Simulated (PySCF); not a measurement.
# C7H12: runs on many settings

Which settings matter for C7H12 (`C[C@@H]1[C@H]2CCC[C@@H]12`), and how do bad ones show?

The runs use PySCF 2.14.0, with density-fitted response routines of our own; the level of theory stands in each step. All values are computed, except where a source is named. Atoms are numbered from 0 throughout.

## (1) Starting geometry

19 atoms, charge 0, multiplicity 1; geometry from: GFN2-xTB.

Bonds of the start (Å): C0–C1 1.51, C1–C2 1.50, C2–C3 1.51, C3–C4 1.54, C4–C5 1.54, C5–C6 1.51, C6–C1 1.50, C6–C2 1.50, C0–H7 1.09, C0–H8 1.09, C0–H9 1.09, C1–H10 1.08, C2–H11 1.08, C3–H12 1.09, C3–H13 1.09, C4–H14 1.09, C4–H15 1.09, C5–H16 1.09, C5–H17 1.09, C6–H18 1.08.

## (2) Indirect couplings: OLYP/6-31G* in acetone

Job settings and geometry (Å):

```
{"job": {"kind": "j", "xc": "OLYP", "basis": "6-31G*", "solvent": "acetone", "grid": 3, "scf": {"conv": 1e-08}}, "charge": 0, "multiplicity": 1}
C      2.507203    -0.204891    -0.181078
C      1.060777    -0.046262     0.216327
C      0.008269    -0.831014    -0.513484
C     -1.282604    -1.117022     0.222905
C     -1.709923     0.235842     0.811210
C     -1.108130     1.305334    -0.112425
C      0.115437     0.652773    -0.718679
H      3.077511     0.683705     0.086046
H      2.595145    -0.359450    -1.254195
H      2.952203    -1.059163     0.327116
H      0.921353     0.111056     1.278175
H      0.318317    -1.535001    -1.272563
H     -1.161748    -1.873032     1.000518
H     -2.028977    -1.479306    -0.487410
H     -1.308612     0.346117     1.818854
H     -2.793853     0.322925     0.878655
H     -1.810248     1.563301    -0.908346
H     -0.867798     2.218324     0.434712
H      0.505875     1.075013    -1.633801
```

Method: OLYP/6-31G* indirect spin-spin coupling, non-relativistic, IEF-PCM acetone.

Started as:

```console
$ OMP_NUM_THREADS=1 python probes_run.py task.json out
```

The driver reads the jobs from task.json and runs them one after another.

The program printed:

```text
final grid: 216528 points
cycle   1  E = -273.7088092995  dE =  6.569e-01  |g| = 5.959e-01  |ddm| = 3.868e+00
cycle   2  E = -273.5893220201  dE =  1.195e-01  |g| = 8.977e-01  |ddm| = 2.062e+00
cycle   3  E = -273.8145966207  dE = -2.253e-01  |g| = 6.529e-02  |ddm| = 1.284e+00
cycle   4  E = -273.8154809258  dE = -8.843e-04  |g| = 2.491e-02  |ddm| = 9.938e-02
cycle   5  E = -273.8156289203  dE = -1.480e-04  |g| = 5.618e-03  |ddm| = 3.023e-02
cycle   6  E = -273.8156365236  dE = -7.603e-06  |g| = 1.603e-03  |ddm| = 6.776e-03
cycle   7  E = -273.8156371317  dE = -6.081e-07  |g| = 4.568e-04  |ddm| = 1.903e-03
cycle   8  E = -273.8156371819  dE = -5.021e-08  |g| = 5.561e-05  |ddm| = 4.744e-04
cycle   9  E = -273.8156371826  dE = -6.667e-10  |g| = 2.123e-05  |ddm| = 9.498e-05
converged SCF energy = -273.8156371826

Indirect spin-spin couplings (Hz)
  i      j    bonds     total        FC       PSO       DSO        SD
  0 C    1 C    1     52.703    52.906    -0.428     0.225         -
  0 C    2 C    2     -0.677    -0.576    -0.105     0.004         -
  0 C    3 C    3      1.078     1.102     0.035    -0.059         -
  0 C    4 C    4     -0.267    -0.259     0.049    -0.057         -
  0 C    5 C    3      1.080     1.104     0.035    -0.059         -
  0 C    6 C    2     -0.681    -0.580    -0.104     0.004         -
  0 C    7 H    1    136.015   134.401     0.915     0.698         -
  0 C    8 H    1    137.605   136.026     0.840     0.740         -
  0 C    9 H    1    135.986   134.373     0.915     0.698         -
  0 C   10 H    2      0.630     0.685     0.124    -0.179         -
  0 C   11 H    3      4.796     4.750    -0.017     0.062         -
  0 C   13 H    4      0.179     0.263     0.216    -0.300         -
  0 C   15 H    5     -0.240    -0.147     0.222    -0.315         -
  0 C   16 H    4      0.179     0.263     0.216    -0.300         -
  0 C   18 H    3      4.797     4.751    -0.017     0.062         -
  1 C    2 C    1     22.173    22.613    -0.713     0.273         -
  1 C    3 C    2     -0.727    -0.680    -0.062     0.015         -
  1 C    4 C    3      0.678     0.596     0.049     0.032         -
  1 C    5 C    2     -0.721    -0.675    -0.062     0.015         -
  1 C    6 C    1     22.149    22.589    -0.712     0.273         -
  1 C    7 H    2     -3.347    -3.336     0.044    -0.055         -
  1 C    8 H    2     -4.667    -4.689     0.084    -0.061         -
  1 C    9 H    2     -3.348    -3.337     0.043    -0.054         -
  1 C   10 H    1    161.895   160.239     0.400     1.257         -
  1 C   11 H    2     -1.077    -1.078     0.181    -0.179         -
  1 C   12 H    3      2.618     2.622     0.005    -0.009         -
  1 C   13 H    3      6.562     6.724     0.263    -0.426         -
  1 C   15 H    4     -0.325    -0.218     0.263    -0.370         -
  1 C   16 H    3      6.552     6.714     0.263    -0.426         -
  1 C   17 H    3      2.610     2.614     0.005    -0.009         -
  1 C   18 H    2     -1.071    -1.072     0.182    -0.180         -
  2 C    3 C    1     53.547    53.829    -0.551     0.269         -
  2 C    4 C    2     -0.128    -0.062    -0.111     0.046         -
  2 C    5 C    2      1.898     1.983    -0.114     0.030         -
  2 C    6 C    1     19.790    20.131    -0.617     0.275         -
  2 C    7 H    3      8.126     8.312     0.204    -0.389         -
  2 C    8 H    3      1.967     1.856    -0.036     0.146         -
  2 C    9 H    3      1.155     1.214     0.011    -0.070         -
  2 C   10 H    2     -1.043    -1.066     0.154    -0.131         -
  2 C   11 H    1    164.469   162.917     0.337     1.215         -
  2 C   12 H    2     -2.244    -2.251     0.029    -0.022         -
  2 C   13 H    2     -3.122    -3.085    -0.067     0.029         -
  2 C   14 H    3      0.058     0.101     0.067    -0.110         -
  2 C   15 H    3      6.333     6.472     0.244    -0.383         -
  2 C   16 H    3      0.076     0.151     0.095    -0.171         -
  2 C   17 H    3      6.778     6.950     0.234    -0.406         -
  2 C   18 H    2     -0.907    -0.872     0.180    -0.215         -
  3 C    4 C    1     41.458    41.390    -0.163     0.231         -
  3 C    5 C    2      1.242     1.366    -0.155     0.031         -
  3 C    6 C    2      1.902     1.987    -0.114     0.029         -
  3 C    7 H    4      0.603     0.698     0.203    -0.298         -
  3 C    8 H    4     -0.223    -0.155     0.162    -0.230         -
  3 C   10 H    3      3.183     3.132    -0.082     0.133         -
  3 C   11 H    2      2.034     2.113     0.084    -0.164         -
  3 C   12 H    1    143.704   142.110     0.625     0.969         -
  3 C   13 H    1    142.567   140.931     0.661     0.975         -
  3 C   14 H    2     -2.843    -2.812     0.026    -0.057         -
  3 C   15 H    2     -1.738    -1.726     0.100    -0.112         -
  3 C   16 H    3     -0.048     0.023     0.042    -0.113         -
  3 C   17 H    3      5.514     5.659     0.270    -0.415         -
  3 C   18 H    3      2.212     2.357     0.270    -0.415         -
  4 C    5 C    1     41.464    41.396    -0.163     0.231         -
  4 C    6 C    2     -0.131    -0.065    -0.111     0.046         -
  4 C    8 H    5      0.451     0.523     0.188    -0.260         -
  4 C   10 H    4      0.823     0.707    -0.205     0.321         -
  4 C   11 H    3      4.702     4.850     0.294    -0.442         -
  4 C   12 H    2     -0.931    -0.925     0.096    -0.102         -
  4 C   13 H    2     -3.445    -3.431     0.072    -0.085         -
  4 C   14 H    1    143.436   141.796     0.652     0.988         -
  4 C   15 H    1    141.302   139.682     0.686     0.935         -
  4 C   16 H    2     -3.462    -3.448     0.071    -0.085         -
  4 C   17 H    2     -0.950    -0.944     0.096    -0.102         -
  4 C   18 H    3      4.704     4.853     0.294    -0.442         -
  5 C    6 C    1     53.541    53.823    -0.551     0.268         -
  5 C    8 H    4     -0.224    -0.156     0.161    -0.230         -
  5 C    9 H    4      0.604     0.699     0.203    -0.298         -
  5 C   10 H    3      3.184     3.133    -0.082     0.133         -
  5 C   11 H    3      2.216     2.361     0.270    -0.415         -
  5 C   12 H    3      5.507     5.652     0.270    -0.415         -
  5 C   13 H    3     -0.050     0.021     0.042    -0.113         -
  5 C   14 H    2     -2.834    -2.803     0.026    -0.057         -
  5 C   15 H    2     -1.728    -1.716     0.100    -0.112         -
  5 C   16 H    1    142.581   140.945     0.661     0.975         -
  5 C   17 H    1    143.680   142.085     0.625     0.969         -
  5 C   18 H    2      2.030     2.109     0.084    -0.163         -
  6 C    7 H    3      1.162     1.220     0.011    -0.070         -
  6 C    8 H    3      1.968     1.857    -0.036     0.147         -
  6 C    9 H    3      8.137     8.323     0.204    -0.389         -
  6 C   10 H    2     -1.052    -1.075     0.154    -0.130         -
  6 C   11 H    2     -0.903    -0.868     0.180    -0.215         -
  6 C   12 H    3      6.769     6.941     0.234    -0.406         -
  6 C   13 H    3      0.074     0.150     0.095    -0.171         -
  6 C   14 H    3      0.058     0.100     0.068    -0.110         -
  6 C   15 H    3      6.326     6.465     0.244    -0.383         -
  6 C   16 H    2     -3.103    -3.066    -0.066     0.029         -
  6 C   17 H    2     -2.230    -2.237     0.029    -0.022         -
  6 C   18 H    1    164.524   162.972     0.337     1.215         -
  7 H    8 H    2    -16.289   -15.200     1.365    -2.453         -
  7 H    9 H    2    -15.826   -14.756     1.468    -2.539         -
  7 H   10 H    3      2.320     2.649     0.037    -0.366         -
  7 H   11 H    4     -1.146    -0.548     0.899    -1.497         -
  7 H   13 H    5      0.489     0.938     0.847    -1.297         -
  7 H   14 H    6     -0.161    -0.005     0.242    -0.398         -
  7 H   15 H    6     -0.322     0.056     0.687    -1.066         -
  7 H   16 H    5     -0.182     0.171     0.610    -0.963         -
  8 H    9 H    2    -16.281   -15.192     1.366    -2.455         -
  8 H   10 H    3     10.352    11.479     1.576    -2.702         -
  8 H   11 H    4      0.301    -0.173    -0.977     1.450         -
  8 H   12 H    5     -0.255     0.078     0.541    -0.873         -
  8 H   13 H    5     -0.281     0.004     0.539    -0.824         -
  8 H   14 H    6     -0.303     0.054     0.660    -1.017         -
  8 H   16 H    5     -0.280     0.005     0.539    -0.824         -
  8 H   17 H    5     -0.255     0.078     0.541    -0.873         -
  8 H   18 H    4      0.289    -0.184    -0.976     1.450         -
  9 H   10 H    3      2.326     2.654     0.038    -0.367         -
  9 H   13 H    5     -0.183     0.170     0.610    -0.963         -
  9 H   14 H    6     -0.161    -0.005     0.242    -0.398         -
  9 H   15 H    6     -0.323     0.056     0.687    -1.066         -
  9 H   16 H    5      0.490     0.939     0.847    -1.297         -
  9 H   18 H    4     -1.150    -0.552     0.899    -1.497         -
 10 H   11 H    3      1.652     2.612     1.509    -2.469         -
 10 H   13 H    4     -1.288    -0.647     1.046    -1.687         -
 10 H   14 H    5      0.517    -0.473    -1.785     2.775         -
 10 H   15 H    5     -0.713    -0.290     0.701    -1.125         -
 10 H   16 H    4     -1.282    -0.641     1.046    -1.687         -
 10 H   18 H    3      1.651     2.610     1.509    -2.468         -
 11 H   12 H    3     -0.105     0.423     0.462    -0.990         -
 11 H   13 H    3      4.507     4.679    -0.197     0.025         -
 11 H   14 H    4     -1.138    -0.433     1.176    -1.881         -
 11 H   15 H    4     -0.266     0.373     1.096    -1.736         -
 11 H   16 H    4     -0.762    -0.277     0.653    -1.138         -
 11 H   17 H    4     -0.853    -0.111     1.308    -2.050         -
 11 H   18 H    3      5.977     6.221     0.104    -0.348         -
 12 H   13 H    2    -14.935   -14.118     1.212    -2.029         -
 12 H   14 H    3      7.720     7.741    -0.455     0.434         -
 12 H   15 H    3     -0.019     0.591     0.601    -1.211         -
 12 H   16 H    4     -1.018    -0.315     1.154    -1.858         -
 12 H   17 H    4     -0.989    -0.380     1.053    -1.662         -
 12 H   18 H    4     -0.855    -0.113     1.308    -2.050         -
 13 H   14 H    3      8.891     9.935     1.424    -2.468         -
 13 H   15 H    3      8.087     8.164    -0.358     0.281         -
 13 H   17 H    4     -1.019    -0.315     1.154    -1.858         -
 13 H   18 H    4     -0.762    -0.278     0.653    -1.137         -
 14 H   15 H    2    -16.224   -15.399     1.167    -1.992         -
 14 H   16 H    3      8.907     9.952     1.423    -2.468         -
 14 H   17 H    3      7.736     7.758    -0.455     0.434         -
 14 H   18 H    4     -1.137    -0.433     1.176    -1.881         -
 15 H   16 H    3      8.090     8.167    -0.358     0.281         -
 15 H   17 H    3     -0.017     0.592     0.601    -1.211         -
 15 H   18 H    4     -0.265     0.374     1.096    -1.735         -
 16 H   17 H    2    -14.952   -14.134     1.212    -2.029         -
 16 H   18 H    3      4.506     4.677    -0.197     0.026         -
 17 H   18 H    3     -0.105     0.423     0.463    -0.990         -
```

It took 29 s on 1 thread of Arm Neoverse N1, shared host; peak memory 0.73 GiB.

This basis has no tight s functions, so the Fermi-contact terms are rough.

A choice of the couplings up to four bonds, sorted by the number of bonds, with means over like pairs; isotopes 13C, 1H:

| pair | bonds | J (Hz) | Fermi contact (Hz) | dihedral (°) |
| --- | --- | --- | --- | --- |
| C2–H11 | 1 | 164.5 | 162.9 | – |
| C1–H10 | 1 | 161.9 | 160.2 | – |
| C3–H12 | 1 | 143.7 | 142.1 | – |
| C4–H14 | 1 | 143.4 | 141.8 | – |
| C3–H13 | 1 | 142.6 | 140.9 | – |
| C4–H15 | 1 | 141.3 | 139.7 | – |
| C0–H7 | 1 | 136.5 | 134.9 | – |
| C2–C3 | 1 | 53.5 | 53.8 | – |
| C0–C1 | 1 | 52.7 | 52.9 | – |
| H14–H15 | 2 | -16.2 | -15.4 | – |
| H7–H8 | 2 | -16.1 | -15.0 | – |
| H12–H13 | 2 | -14.9 | -14.1 | – |
| C1–H7 | 2 | -3.8 | -3.8 | – |
| C4–H13 | 2 | -3.5 | -3.4 | – |
| C2–H13 | 2 | -3.1 | -3.1 | – |
| C3–H14 | 2 | -2.8 | -2.8 | – |
| C2–H12 | 2 | -2.2 | -2.2 | – |
| C3–H11 | 2 | 2.0 | 2.1 | – |
| H13–H14 | 3 | 8.9 | 9.9 | 151 |
| H13–H15 | 3 | 8.1 | 8.2 | 31 |
| H12–H14 | 3 | 7.7 | 7.7 | 30 |
| C2–H17 | 3 | 6.8 | 6.9 | 138 |
| C1–H13 | 3 | 6.6 | 6.7 | 167 |
| C2–H15 | 3 | 6.3 | 6.5 | 149 |
| H11–H18 | 3 | 6.0 | 6.2 | 0 |
| C3–H17 | 3 | 5.5 | 5.7 | -149 |
| H7–H10 | 3 | 5.0 | 5.6 | – |
| H10–H13 | 4 | -1.3 | -0.6 | – |
| H11–H14 | 4 | -1.1 | -0.4 | – |
| H12–H16 | 4 | -1.0 | -0.3 | – |

Means hide unlike values in this fixed geometry: H7–H10 from 2.3 to 10.4 Hz. They hold only if the pairs exchange fast.

The spin-dipole term was not solved, so all couplings lack that part.

## (3) NMR shieldings: B97-D/pcSseg-1

The job, as its differences from that of step 2:

```diff
@@ -1,4 +1,4 @@
-{"job": {"kind": "j", "xc": "OLYP", "basis": "6-31G*", "solvent": "acetone", "grid": 3, "scf": {"conv": 1e-08}}, "charge": 0, "multiplicity": 1}
+{"job": {"kind": "nmr", "xc": "B97-D", "basis": "pcSseg-1", "pop": true, "scf": {"damp": 2.0, "max_cycle": 93}}, "charge": 0, "multiplicity": 1}
 C      2.507203    -0.204891    -0.181078
-C      1.060777    -0.046262     0.216327
+C      1.783990    -0.125576     0.017625
 C      0.008269    -0.831014    -0.513484
```

Level: GIAO B97-D/pcSseg-1 NMR shielding, non-relativistic, gas phase.

The program printed:

```text
damping 2.00 in the first 6 cycles
final grid: 142920 points
cycle   1  E = -271.4610667854  dE =  2.771e+00  |g| = 1.667e+00  |ddm| = 4.530e+00
cycle   2  E = -264.1670674666  dE =  7.294e+00  |g| = 6.121e+00  |ddm| = 4.374e+00
cycle   3  E = -84.5644957457  dE =  1.796e+02  |g| = 2.495e+01  |ddm| = 6.846e+01
cycle   4  E = 331.5480811810  dE =  4.161e+02  |g| = 1.816e+01  |ddm| = 1.973e+02
cycle   5  E = 447.3716011863  dE =  1.158e+02  |g| = 1.015e+01  |ddm| = 1.234e+03
cycle   6  E = 9.1772339681  dE = -4.382e+02  |g| = 2.206e+01  |ddm| = 1.304e+03
cycle   7  E = 205.4048041138  dE =  1.962e+02  |g| = 2.555e+01  |ddm| = 2.108e+02
cycle   8  E = -200.8446809357  dE = -4.062e+02  |g| = 1.074e+01  |ddm| = 1.378e+02
cycle   9  E = -213.0969004912  dE = -1.225e+01  |g| = 1.153e+01  |ddm| = 1.442e+02
cycle  10  E = -258.1701487962  dE = -4.507e+01  |g| = 5.475e+00  |ddm| = 6.031e+01
cycle  11  E = -255.5472020488  dE =  2.623e+00  |g| = 5.426e+00  |ddm| = 2.277e+01
cycle  12  E = -266.1182194682  dE = -1.057e+01  |g| = 3.870e+00  |ddm| = 2.121e+01
cycle  13  E = -271.5062748614  dE = -5.388e+00  |g| = 1.428e+00  |ddm| = 1.180e+01
cycle  14  E = -271.9107189274  dE = -4.044e-01  |g| = 6.259e-01  |ddm| = 3.017e+00
cycle  15  E = -271.7751430907  dE =  1.356e-01  |g| = 8.242e-01  |ddm| = 3.268e+00
cycle  16  E = -272.0235643078  dE = -2.484e-01  |g| = 2.393e-01  |ddm| = 1.876e+00
cycle  17  E = -272.0351829202  dE = -1.162e-02  |g| = 1.075e-01  |ddm| = 5.093e-01
cycle  18  E = -272.0387768357  dE = -3.594e-03  |g| = 2.883e-02  |ddm| = 2.546e-01
cycle  19  E = -272.0389789850  dE = -2.021e-04  |g| = 1.567e-02  |ddm| = 9.233e-02
cycle  20  E = -272.0390638678  dE = -8.488e-05  |g| = 1.713e-03  |ddm| = 4.053e-02
cycle  21  E = -272.0390641757  dE = -3.079e-07  |g| = 1.342e-03  |ddm| = 8.446e-03
cycle  22  E = -272.0390647209  dE = -5.452e-07  |g| = 4.294e-04  |ddm| = 3.238e-03
cycle  23  E = -272.0390647663  dE = -4.539e-08  |g| = 2.246e-04  |ddm| = 1.131e-03
cycle  24  E = -272.0390647796  dE = -1.330e-08  |g| = 5.925e-05  |ddm| = 4.617e-04
cycle  25  E = -272.0390647805  dE = -8.956e-10  |g| = 3.759e-05  |ddm| = 2.476e-04
cycle  26  E = -272.0390647811  dE = -6.245e-10  |g| = 4.477e-06  |ddm| = 1.085e-04
converged SCF energy = -272.0390647811

GIAO shielding tensors (ppm)
atom      isotropic    diamagn.    paramagn.     s11        s22        s33       span
  0 C      145.633     252.115    -106.483     80.124    118.259    238.515    158.391
  1 C      181.767     295.166    -113.400     75.892    107.464    361.945    286.053
  2 C       75.527     253.706    -178.179     25.894     69.601    131.086    105.192
  3 C      143.113     247.659    -104.545    124.284    142.117    162.939     38.656
  4 C      148.776     248.547     -99.771    124.014    157.878    164.435     40.421
  5 C      143.115     247.652    -104.537    124.252    142.122    162.971     38.719
  6 C       75.578     253.696    -178.118     25.968     69.658    131.108    105.140
  7 H       18.047      21.427      -3.379      7.536     14.815     31.792     24.256
  8 H       21.403      21.388       0.015     16.617     17.127     30.466     13.848
  9 H       18.043      21.429      -3.386      7.527     14.812     31.791     24.264
 10 H       21.749      29.586      -7.837     13.649     23.459     28.138     14.490
 11 H       28.700      34.073      -5.373     25.675     29.503     30.923      5.248
 12 H       29.152      30.164      -1.012     25.687     27.590     34.178      8.491
 13 H       29.490      30.002      -0.513     24.300     27.749     36.420     12.119
 14 H       30.115      31.687      -1.572     26.388     28.718     35.241      8.853
 15 H       30.174      29.417       0.757     25.734     28.084     36.704     10.970
 16 H       29.489      29.998      -0.510     24.298     27.749     36.419     12.121
 17 H       29.153      30.163      -1.010     25.687     27.593     34.179      8.492
 18 H       28.701      34.067      -5.366     25.674     29.505     30.924      5.250
```

Run time: 99 s. Hardware: 1 thread of Arm Neoverse N1, shared host; peak memory 0.72 GiB.

It converged, yet the result is unsound: one atom of the first bond was moved so that the bond is 0.5 times as long.

[end of part 1 of 2]
